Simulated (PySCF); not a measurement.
# TcI₄: ligand-field states

Aim: compute the ligand-field states of TcI₄.

Computed with PySCF 2.14.0 and routines of our own; the level stands in each step. Atoms count from 0.

### 1 The system as given

5 atoms, charge 0, states of the metal's open shell are computed; geometry from: model geometry, bond lengths from ionic radii.

### 2 Ligand-field states: state-averaged CASSCF

The job: settings as JSON, then the geometry in Å.

```
{"job": {"kind": "lf", "basis": {"metal": "x2c-TZVPall", "ligand": "x2c-SVPall"}, "nevpt": true}, "charge": 0, "metal": "Tc", "open_shell": "d3"}
Tc     0.000000     0.000000     0.000000
I      1.492450     1.492450     1.492451
I     -1.492450    -1.492450     1.492451
I     -1.492450     1.492450    -1.492451
I      1.492450    -1.492450    -1.492451
```

With the program's defaults for keys left out, this is: state-averaged CASSCF of the metal d shell, SC-NEVPT2 on the averaged canonical orbitals, state-interaction spin-orbit coupling.

Launch:

```sh
> OMP_NUM_THREADS=1 python lf_run.py task.json out
```

One launch serves the whole session: the jobs run in the order shown.

The log of the run:

```text
basis functions 207, electrons 255, active (3e, 5o)
stage 1: DIIS on the effective Fock matrix, level shift 0.30
cycle   1  E = -32729.4146272091  dE = -3.273e+04  max|g| = 1.073e+00
cycle   2  E = -32729.7069121540  dE = -2.923e-01  max|g| = 8.562e-01
cycle   3  E = -32731.0258404462  dE = -1.319e+00  max|g| = 5.211e-01
cycle   4  E = -32730.2550433870  dE =  7.708e-01  max|g| = 8.207e-01
cycle   5  E = -32730.3245394817  dE = -6.950e-02  max|g| = 8.304e-01
cycle   6  E = -32730.5281592108  dE = -2.036e-01  max|g| = 6.870e-01
cycle   7  E = -32730.7539841048  dE = -2.258e-01  max|g| = 3.933e-01
cycle   8  E = -32730.8544837749  dE = -1.005e-01  max|g| = 1.398e-01
cycle   9  E = -32730.8717418115  dE = -1.726e-02  max|g| = 7.032e-02
cycle  10  E = -32730.8750901704  dE = -3.348e-03  max|g| = 4.144e-02
cycle  11  E = -32730.8762577030  dE = -1.168e-03  max|g| = 2.269e-02
...
cycle  44  E = -32731.3968574860  dE = -4.937e-03  max|g| = 6.962e-02
cycle  45  E = -32731.4006605612  dE = -3.803e-03  max|g| = 2.930e-02
cycle  46  E = -32731.4027733971  dE = -2.113e-03  max|g| = 7.777e-03
cycle  47  E = -32731.4030935578  dE = -3.202e-04  max|g| = 2.827e-03
cycle  48  E = -32731.4031410378  dE = -4.748e-05  max|g| = 1.065e-03
cycle  49  E = -32731.4031501399  dE = -9.102e-06  max|g| = 3.878e-04
cycle  50  E = -32731.4031513315  dE = -1.192e-06  max|g| = 1.860e-04
cycle  51  E = -32731.4031515853  dE = -2.538e-07  max|g| = 7.401e-05
cycle  52  E = -32731.4031516122  dE = -2.692e-08  max|g| = 2.892e-05
cycle  53  E = -32731.4031516208  dE = -8.538e-09  max|g| = 1.105e-05
cycle  54  E = -32731.4031516217  dE = -9.350e-10  max|g| = 3.927e-06
converged average energy = -32731.4031516217

 mult deg   label        CASSCF/cm-1   NEVPT2/cm-1
   2   2   2E                  0.1           0.1
   4   3   4T1             -3009.5        3355.2
   2   3   2T1              5564.8       10670.4
   2   3   2T2              7481.0       12497.3
   2   3   2T1              9530.4       14017.6
   4   3   4T2              6196.6       15382.6
   4   3   4T1             12376.1       18607.3
   2   1   2A1             12390.2       20376.7
   2   3   2T2             14680.2       20732.7
   2   2   2E              15156.8       22009.1
   2   3   2T1             15884.3       22611.2
   2   3   2T2             20696.3       24052.2
   2   3   2T2             19138.3       24386.3
   2   1   2A2             21169.5       25445.3
   2   3   2T1             20037.7       25640.1
   4   1   4A2             17067.6       26512.2
   2   2   2E              23922.9       29651.1
   2   3   2T1             26613.4       31562.3
   2   2   2E              33618.4       34187.3
   2   3   2T2             36972.4       36951.2

spin-orbit levels / cm-1
      0.00  x2  2E 0.97
      0.20  x2  2E 0.97
   2956.71  x2  4T1 1.00
   3230.05  x2  4T1 0.99
   3230.09  x2  4T1 0.99
   3751.06  x2  4T1 1.00
   3806.83  x2  4T1 0.97
   3806.84  x2  4T1 0.97
  10621.02  x2  2T1 0.98
  10621.06  x2  2T1 0.98
  11032.71  x2  2T1 0.99
  12341.68  x2  2T2 0.90 2T1 0.06
  12341.71  x2  2T2 0.90 2T1 0.06
  12710.00  x2  2T2 0.98
  14020.92  x2  2T1 0.92 2T2 0.05
  14020.97  x2  2T1 0.92 2T2 0.05
  14357.59  x2  2T1 0.97
  15158.02  x2  4T2 0.95 4T1 0.03
  15158.14  x2  4T2 0.95 4T1 0.03
  15309.70  x2  4T2 0.97
  15616.68  x2  4T2 0.93 2T2 0.03
  15616.76  x2  4T2 0.93 2T2 0.03
  15829.80  x2  4T2 0.97
  18627.84  x2  4T1 0.98
  18716.91  x2  4T1 0.96
  18716.95  x2  4T1 0.96
  18722.48  x2  4T1 0.89 2A1 0.10
  18842.23  x2  4T1 0.96
  18842.32  x2  4T1 0.96
  20504.85  x2  2T2 0.98
```

Wall time 1.8 min (1 thread of Arm Neoverse V2, shared host); peak memory 0.69 GiB.

Warnings kept with the result: strongly covalent, metal-shell active space is small for this complex.

From this job:

| quantity | value |
| --- | --- |
| spin-orbit constant ζ | 225 cm⁻¹ |

Powder susceptibility:

| T (K) | χT (cm³ K/mol) | μ(eff) |
| --- | --- | --- |
| 2 | 0.355 | 1.69 |
| 5 | 0.355 | 1.69 |
| 10 | 0.356 | 1.69 |
| 20 | 0.357 | 1.69 |
| 30 | 0.358 | 1.69 |
| 50 | 0.360 | 1.70 |
| 75 | 0.363 | 1.70 |
| 100 | 0.366 | 1.71 |
| 150 | 0.371 | 1.72 |
| 200 | 0.377 | 1.74 |
| 250 | 0.382 | 1.75 |
| 300 | 0.388 | 1.76 |

### 3 Ligand-field states: state-averaged CASSCF (bond length × 0.92)

The job: settings as JSON, then the geometry in Å.

```
{"job": {"kind": "lf", "basis": {"metal": "x2c-TZVPall", "ligand": "x2c-SVPall"}, "nevpt": true, "reuse": true}, "charge": 0, "metal": "Tc", "open_shell": "d3"}
Tc     0.000000     0.000000     0.000000
I      1.373054     1.373054     1.373055
I     -1.373054    -1.373054     1.373055
I     -1.373054     1.373054    -1.373055
I      1.373054    -1.373054    -1.373055
```

With the program's defaults for keys left out, this is: state-averaged CASSCF of the metal d shell, SC-NEVPT2 on the averaged canonical orbitals, state-interaction spin-orbit coupling.

The log of the run:

```text
basis functions 207, electrons 255, active (3e, 5o)
start from the orbitals of the previous structure
stage 1: DIIS on the effective Fock matrix, level shift 0.30
cycle   1  E = -32724.8421423925  dE = -3.272e+04  max|g| = 9.333e+00
cycle   2  E = -32729.4296094293  dE = -4.587e+00  max|g| = 8.646e-01
cycle   3  E = -32729.6491344845  dE = -2.195e-01  max|g| = 9.074e-01
cycle   4  E = -32731.2370373213  dE = -1.588e+00  max|g| = 2.533e-01
cycle   5  E = -32731.3217563818  dE = -8.472e-02  max|g| = 5.014e-02
cycle   6  E = -32731.3274006076  dE = -5.644e-03  max|g| = 3.516e-02
cycle   7  E = -32731.3294339801  dE = -2.033e-03  max|g| = 1.791e-02
cycle   8  E = -32731.3300072291  dE = -5.732e-04  max|g| = 7.076e-03
cycle   9  E = -32731.3301901060  dE = -1.829e-04  max|g| = 6.112e-03
cycle  10  E = -32731.3302518852  dE = -6.178e-05  max|g| = 6.523e-03
...
cycle  29  E = -32731.3303188231  dE = -2.994e-09  max|g| = 7.632e-05
cycle  30  E = -32731.3303188249  dE = -1.874e-09  max|g| = 6.118e-05
cycle  31  E = -32731.3303188261  dE = -1.146e-09  max|g| = 4.955e-05
cycle  32  E = -32731.3303188268  dE = -7.240e-10  max|g| = 4.051e-05
cycle  33  E = -32731.3303188273  dE = -4.911e-10  max|g| = 3.313e-05
cycle  34  E = -32731.3303188276  dE = -3.347e-10  max|g| = 2.678e-05
cycle  35  E = -32731.3303188279  dE = -2.474e-10  max|g| = 2.144e-05
cycle  36  E = -32731.3303188280  dE = -1.273e-10  max|g| = 1.724e-05
cycle  37  E = -32731.3303188281  dE = -7.640e-11  max|g| = 1.400e-05
cycle  38  E = -32731.3303188281  dE = -6.912e-11  max|g| = 1.136e-05
cycle  39  E = -32731.3303188282  dE = -4.366e-11  max|g| = 9.227e-06
converged average energy = -32731.3303188282

 mult deg   label        CASSCF/cm-1   NEVPT2/cm-1
   2   2   2E                  0.0           0.0
   4   3   4T1               633.6        5651.2
   2   3   2T1              8103.6       11881.0
   2   3   2T2              9897.2       13493.9
   2   3   2T1             12004.7       14809.4
   4   3   4T2             11958.0       18790.6
   2   3   2T2             17683.5       20542.3
   4   3   4T1             17240.6       21540.1
   2   1   2A1             17280.8       22991.2
   2   2   2E              19653.8       24340.4
   2   3   2T1             20463.9       24985.8
   2   3   2T2             22889.4       25562.8
   2   1   2A2             24592.4       27086.4
   2   3   2T2             24506.9       27456.2
   2   3   2T1             24546.0       27514.5
   4   1   4A2             25226.0       31274.8
   2   2   2E              29113.4       31631.6
   2   3   2T1             32866.9       35564.8
   2   2   2E              37752.0       37162.5
   2   3   2T2             41507.0       39919.6

spin-orbit levels / cm-1
      0.00  x4  2E 0.99
   4821.09  x2  4T1 0.99
   5266.67  x2  4T1 0.98
   5266.68  x2  4T1 0.98
   6211.97  x2  4T1 1.00
   6231.59  x2  4T1 0.99
   6231.60  x2  4T1 0.99
  11672.22  x2  2T1 0.92 2T2 0.06
  11672.23  x2  2T1 0.92 2T2 0.06
  12375.15  x2  2T1 0.99
  13183.04  x4  2T2 0.78 2T1 0.14 2T1 0.07
  13810.53  x2  2T2 0.99
  14882.82  x4  2T1 0.84 2T2 0.15
  15329.13  x2  2T1 0.99
  18213.65  x2  4T2 0.91 4T1 0.06
  18213.66  x2  4T2 0.91 4T1 0.06
  18504.81  x2  4T2 0.98
  18858.44  x2  4T2 0.93 4T1 0.04
  18858.45  x2  4T2 0.93 4T1 0.04
  19217.29  x2  4T2 0.93 2T2 0.04
  19821.48  x2  2T2 0.93 4T2 0.03
  20920.03  x4  2T2 0.92 4T1 0.06
  21425.03  x2  4T1 0.95
  21538.03  x2  4T1 0.87 4T2 0.07 2T2 0.03
  21538.04  x2  4T1 0.87 4T2 0.07 2T2 0.03
  21574.31  x2  4T1 0.77 2A1 0.21
```

Run time: 68 s. Hardware: 1 thread of Arm Neoverse V2, shared host; peak memory 0.7 GiB.

Warnings kept with the result: an active orbital is not mainly the metal shell.

An active orbital is only 53 % metal, under the run's own bar for a metal shell, so levels, ζ, ground spin and magnetism of this run may not be those of the metal's shell and are not read here.

### 4 Ligand-field states: state-averaged CASSCF (bond length × 0.96)

The job: settings as JSON, then the geometry in Å.

```
{"job": {"kind": "lf", "basis": {"metal": "x2c-TZVPall", "ligand": "x2c-SVPall"}, "nevpt": true, "reuse": true}, "charge": 0, "metal": "Tc", "open_shell": "d3"}
Tc     0.000000     0.000000     0.000000
I      1.432752     1.432752     1.432753
I     -1.432752    -1.432752     1.432753
I     -1.432752     1.432752    -1.432753
I      1.432752    -1.432752    -1.432753
```

With the program's defaults for keys left out, this is: state-averaged CASSCF of the metal d shell, SC-NEVPT2 on the averaged canonical orbitals, state-interaction spin-orbit coupling.

The log of the run:

```text
basis functions 207, electrons 255, active (3e, 5o)
start from the orbitals of the previous structure
stage 1: DIIS on the effective Fock matrix, level shift 0.30
cycle   1  E = -32729.0897343166  dE = -3.273e+04  max|g| = 5.930e+00
cycle   2  E = -32731.3126086315  dE = -2.223e+00  max|g| = 4.470e-01
cycle   3  E = -32731.3743831264  dE = -6.177e-02  max|g| = 8.941e-02
cycle   4  E = -32731.3760465785  dE = -1.663e-03  max|g| = 7.367e-02
cycle   5  E = -32731.3820743595  dE = -6.028e-03  max|g| = 2.464e-02
cycle   6  E = -32731.3829319805  dE = -8.576e-04  max|g| = 1.382e-02
cycle   7  E = -32731.3830221216  dE = -9.014e-05  max|g| = 1.200e-02
cycle   8  E = -32731.3831303565  dE = -1.082e-04  max|g| = 5.024e-03
cycle   9  E = -32731.3831496176  dE = -1.926e-05  max|g| = 2.128e-03
cycle  10  E = -32731.3831539143  dE = -4.297e-06  max|g| = 1.141e-03
cycle  11  E = -32731.3831550855  dE = -1.171e-06  max|g| = 6.123e-04
cycle  12  E = -32731.3831554463  dE = -3.608e-07  max|g| = 3.197e-04
cycle  13  E = -32731.3831555638  dE = -1.176e-07  max|g| = 1.653e-04
cycle  14  E = -32731.3831556005  dE = -3.668e-08  max|g| = 1.327e-04
cycle  15  E = -32731.3831556196  dE = -1.909e-08  max|g| = 1.026e-04
cycle  16  E = -32731.3831556295  dE = -9.895e-09  max|g| = 7.537e-05
cycle  17  E = -32731.3831556338  dE = -4.249e-09  max|g| = 6.335e-05
cycle  18  E = -32731.3831556360  dE = -2.266e-09  max|g| = 5.427e-05
cycle  19  E = -32731.3831556375  dE = -1.444e-09  max|g| = 4.546e-05
cycle  20  E = -32731.3831556384  dE = -9.568e-10  max|g| = 3.833e-05
cycle  21  E = -32731.3831556390  dE = -6.112e-10  max|g| = 3.210e-05
cycle  22  E = -32731.3831556395  dE = -4.256e-10  max|g| = 2.704e-05
cycle  23  E = -32731.3831556396  dE = -1.419e-10  max|g| = 2.681e-05
cycle  24  E = -32731.3831556396  dE = -3.274e-11  max|g| = 2.734e-05
cycle  25  E = -32731.3831556396  dE = -1.455e-11  max|g| = 2.755e-05
cycle  26  E = -32731.3831556397  dE = -1.019e-10  max|g| = 2.516e-05
cycle  27  E = -32731.3831556399  dE = -1.346e-10  max|g| = 2.238e-05
cycle  28  E = -32731.3831556400  dE = -1.164e-10  max|g| = 2.021e-05
cycle  29  E = -32731.3831556401  dE = -7.640e-11  max|g| = 1.796e-05
cycle  30  E = -32731.3831556402  dE = -8.004e-11  max|g| = 1.584e-05
cycle  31  E = -32731.3831556402  dE = -3.274e-11  max|g| = 1.488e-05
cycle  32  E = -32731.3831556403  dE = -8.004e-11  max|g| = 1.325e-05
cycle  33  E = -32731.3831556403  dE = -2.910e-11  max|g| = 1.162e-05
cycle  34  E = -32731.3831556404  dE = -5.457e-11  max|g| = 9.463e-06
converged average energy = -32731.3831556404

 mult deg   label        CASSCF/cm-1   NEVPT2/cm-1
   2   2   2E                  0.0           0.0
   4   3   4T1             -1265.9        4282.1
   2   3   2T1              6806.2       11103.2
   2   3   2T2              8640.0       12795.4
   2   3   2T1             10717.3       14239.1
   4   3   4T2              8890.6       16717.4
   4   3   4T1             14658.9       19747.3
   2   3   2T2             16267.5       20606.8
   2   1   2A1             14699.2       21374.7
   2   2   2E              17289.4       22883.5
   2   3   2T1             18049.0       23493.7
   2   3   2T2             21017.9       24456.9
   2   3   2T2             22256.2       25577.4
   2   1   2A2             22818.6       26015.5
   2   3   2T1             22175.9       26302.9
   4   1   4A2             20790.2       28463.6
   2   2   2E              26466.5       30520.6
   2   3   2T1             29451.5       33229.2
   2   2   2E              35420.5       35241.8
   2   3   2T2             39016.6       38141.1

spin-orbit levels / cm-1
      0.00  x2  2E 0.98
      0.01  x2  2E 0.98
   3683.19  x2  4T1 0.99
   4038.65  x2  4T1 0.99
   4038.67  x2  4T1 0.99
   4749.98  x2  4T1 1.00
   4785.66  x4  4T1 0.99
  10986.32  x2  2T1 0.96
  10986.34  x2  2T1 0.96
  11521.27  x2  2T1 0.99
  12571.53  x4  2T2 0.86 2T1 0.09
  13059.22  x2  2T2 0.99
  14264.32  x4  2T1 0.89 2T2 0.09
  14664.27  x2  2T1 0.99
  16341.59  x2  4T2 0.94 4T1 0.04
  16341.60  x2  4T2 0.94 4T1 0.04
  16542.11  x2  4T2 0.98
  16875.93  x2  4T2 0.94
  16875.95  x2  4T2 0.94
  17163.68  x2  4T2 0.97
  19630.81  x2  4T1 0.87 2T2 0.10
  19782.21  x4  4T1 0.94 4T2 0.04
  19836.08  x2  4T1 0.84 2A1 0.14
  19959.20  x2  4T1 0.94
  19959.21  x2  4T1 0.94
  20204.74  x2  2T2 0.88 4T1 0.10
```

It took 62 s on 1 thread of Arm Neoverse V2, shared host; peak memory 0.7 GiB.

Warnings kept with the result: strongly covalent, metal-shell active space is small for this complex.

Key values:

| quantity | value |
| --- | --- |
| spin-orbit constant ζ | 169 cm⁻¹ |

Powder susceptibility:

```
T (K)  χT (cm³ K/mol)  μ(eff)
    2           0.354    1.68
   20           0.356    1.69
  100           0.363    1.70
  300           0.381    1.75
```

(Continued in part 2 of 2.)
